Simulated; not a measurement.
**BGeH6PSi: rigid scan of one bond length from a Python script**

The task is a rigid scan of one bond length, for BGeH6PSi. SMILES: [BH]1[SiH2][PH][GeH2]1.

All numbers are computed with an electronic-structure code, driven from Python. Level of theory: PBE/def2-SVP.

**1. Starting point**

Bond lengths: B1–Si2 1.904 Å, Si2–P3 2.171 Å, B1–Ge4 2.033 Å, P3–Ge4 2.187 Å, B1–H5 1.246 Å, Si2–H6 1.481 Å, Si2–H7 1.456 Å, P3–H8 1.400 Å, Ge4–H9 1.627 Å, Ge4–H10 1.527 Å. Angles (14 of 18 angles, heavy atoms first): B1–Si2–P3 97.7°, Si2–B1–Ge4 89.6°, Si2–P3–Ge4 79.1°, B1–Ge4–P3 93.4°, B1–Si2–H6 110.3°, B1–Si2–H7 113.0°, P3–Si2–H6 111.5°, P3–Si2–H7 110.9°, Si2–B1–H5 135.9°, Ge4–B1–H5 134.4°, Si2–P3–H8 94.7°, Ge4–P3–H8 96.8°, B1–Ge4–H9 111.0°, B1–Ge4–H10 113.7°.

No structure file is read: the coordinates are typed or built in the script.

**2. The script**

bgeh6psi.py

```python
"""Potential curve of BGeH6PSi along one bond."""

import dft as az
import matplotlib.pyplot as plt
import numpy as np

geometry_ang = [
    ("B", (-0.7748, 0.6017, -0.8791)),
    ("Si", (0.6882, -0.6048, -1.0516)),
    ("P", (1.2307, -0.7044, 1.0478)),
    ("Ge", (-0.3714, 0.7837, 1.1052)),
    ("H", (-1.5894, 1.136, -1.6554)),
    ("H", (1.7659, 0.0067, -1.8621)),
    ("H", (0.2913, -1.9145, -1.5474)),
    ("H", (0.4298, -1.82, 1.3194)),
    ("H", (-1.626, 0.2697, 2.0042)),
    ("H", (0.0387, 2.1948, 1.5219)),
]
molecule = az.Crystal.molecule()
for symbol, xyz in geometry_ang:
    molecule = molecule.atom(symbol, xyz)

symbols = [site.symbol for site in molecule.cartesian_sites]
start = np.array([site.position_ang for site in molecule.cartesian_sites])
axis = (start[5] - start[1]) / np.linalg.norm(start[5] - start[1])
moving = [5]
lengths, energies = [1.303, 1.362, 1.421, 1.481, 1.54, 1.599, 1.658, 1.747], []
for length in lengths:
    xyz = start.copy()
    xyz[moving] += (length - np.linalg.norm(start[5] - start[1])) * axis
    point = az.Crystal.molecule()
    for symbol, xyz in zip(symbols, xyz):
        point = point.atom(symbol, xyz.tolist())
    base = (
        point.calculation()
        .basis(gaussian="def2-SVP")
        .functional("pbe")
        .scf(lower_state_search="off")
    )
    data = base.run().report
    energies.append(data["free_energy_ev"])
    print(f"r = {length:6.3f} A  E = {energies[-1]:.5f} eV  <S^2> = {abs(data['mean_field']['state']['spin_squared']):.3f}")

# quartic fit about the minimum
fit = np.polynomial.Polynomial.fit(lengths, np.array(energies) - min(energies), 4).convert()
roots = [r.real for r in fit.deriv().roots() if abs(r.imag) < 1e-9 and fit.deriv(2)(r.real) > 0]
r_e = min(roots, key=lambda r: abs(r - lengths[int(np.argmin(energies))]))
print(f"minimum of the fit at {r_e:.4f} A, force constant {fit.deriv(2)(r_e):.2f} eV/A^2")
plt.figure(figsize=(4.5, 3))
plt.plot(lengths, np.array(energies) - min(energies), "o-")
plt.xlabel("bond length (A)")
plt.ylabel("E - E(min) (eV)")
plt.tight_layout()
plt.savefig("scan.png", dpi=100)
```

**3. What the engine is handed**

The package turns the script's settings into the engine's input (first run):

```yaml
crystal:
  periodic: [false, false, false]
  atoms:
    - { symbol: B, position_ang: [-0.7748, 0.6017, -0.8791] }
    - { symbol: Si, position_ang: [0.6882, -0.6048, -1.0516] }
    - { symbol: P, position_ang: [1.2307, -0.7044, 1.0478] }
    - { symbol: Ge, position_ang: [-0.3714, 0.7837, 1.1052] }
    - { symbol: H, position_ang: [-1.5894, 1.136, -1.6554] }
    - { symbol: H, position_ang: [1.6366060340931956, -0.06666295829267041, -1.7648625875777444] }
    - { symbol: H, position_ang: [0.2913, -1.9145, -1.5474] }
    - { symbol: H, position_ang: [0.4298, -1.82, 1.3194] }
    - { symbol: H, position_ang: [-1.626, 0.2697, 2.0042] }
    - { symbol: H, position_ang: [0.0387, 2.1948, 1.5219] }
basis:
  gaussian:
    orbitals: def2-SVP
hamiltonian:
  xc: pbe
scf:
  lower_state_search: "off"
```

**4. Running it**

Started as:

```
> python bgeh6psi.py
```

Log:

```text
r =  1.303 A  E = -74424.76552 eV  <S^2> = 0.000
r =  1.362 A  E = -74425.02762 eV  <S^2> = 0.000
r =  1.421 A  E = -74425.18273 eV  <S^2> = 0.000
r =  1.481 A  E = -74425.25477 eV  <S^2> = 0.000
r =  1.540 A  E = -74425.26037 eV  <S^2> = 0.000
r =  1.599 A  E = -74425.21642 eV  <S^2> = 0.000
r =  1.658 A  E = -74425.13491 eV  <S^2> = 0.000
r =  1.747 A  E = -74424.96135 eV  <S^2> = 0.000
minimum of the fit at 1.5154 A, force constant 15.84 eV/A^2
```

Run time: 18 s. Hardware: 1 thread of AMD EPYC 7R43 (Zen 3), shared host; peak memory 0.25 GiB.

**5. Inputs of later runs**

The engine's inputs for some of the other runs:

Run 3, against run 1:

```diff
@@ -9 +9 @@
-    - { symbol: H, position_ang: [1.6366060340931956, -0.06666295829267041, -1.7648625875777444] }
+    - { symbol: H, position_ang: [1.7224939174569693, -0.017929135636135525, -1.8294558226768802] }
```

Run 7, against run 1:

```diff
@@ -9 +9 @@
-    - { symbol: H, position_ang: [1.6366060340931956, -0.06666295829267041, -1.7648625875777444] }
+    - { symbol: H, position_ang: [1.8949975476028538, 0.07995150817402338, -1.9591896931726018] }
```

Run 8, against run 1:

```diff
@@ -9 +9 @@
-    - { symbol: H, position_ang: [1.6366060340931956, -0.06666295829267041, -1.7648625875777444] }
+    - { symbol: H, position_ang: [1.9597773918348527, 0.11670837441496923, -2.007908319645679] }
```

**6. The engine's runs**

From the records of these 8 runs:

| run | distance (Å) | energy from run 5 (eV) | SCF cycles | CPU time (s) |
| --- | --- | --- | --- | --- |
| 1 | 1.30 | 0.4948 | 19 | 2.2 |
| 2 | 1.36 | 0.2328 | 19 | 2 |
| 3 | 1.42 | 0.0776 | 19 | 2 |
| 4 | 1.48 | 0.0056 | 19 | 2 |
| 5 | 1.54 | 0.0000 | 19 | 2.2 |
| 6 | 1.60 | 0.0440 | 19 | 2 |
| 7 | 1.66 | 0.1255 | 19 | 2 |
| 8 | 1.75 | 0.2990 | 19 | 2 |

**7. Outcome**

```
                        quantity     value
bond length at the fit's minimum  1.5154 Å
                   runs compared         8
                 range of energy  0.495 eV
      lowest point, distance (Å)      1.54
```

**Reading.** The lowest point, at 1.54, lies inside the range. The ends stand 0.495 and 0.299 eV above it. These settings explore the input space; basis and method may be short of convergence. The rest of the molecule is held rigid at a force-field or estimated start geometry, and the basis set is modest; single-reference methods fail as a bond breaks.
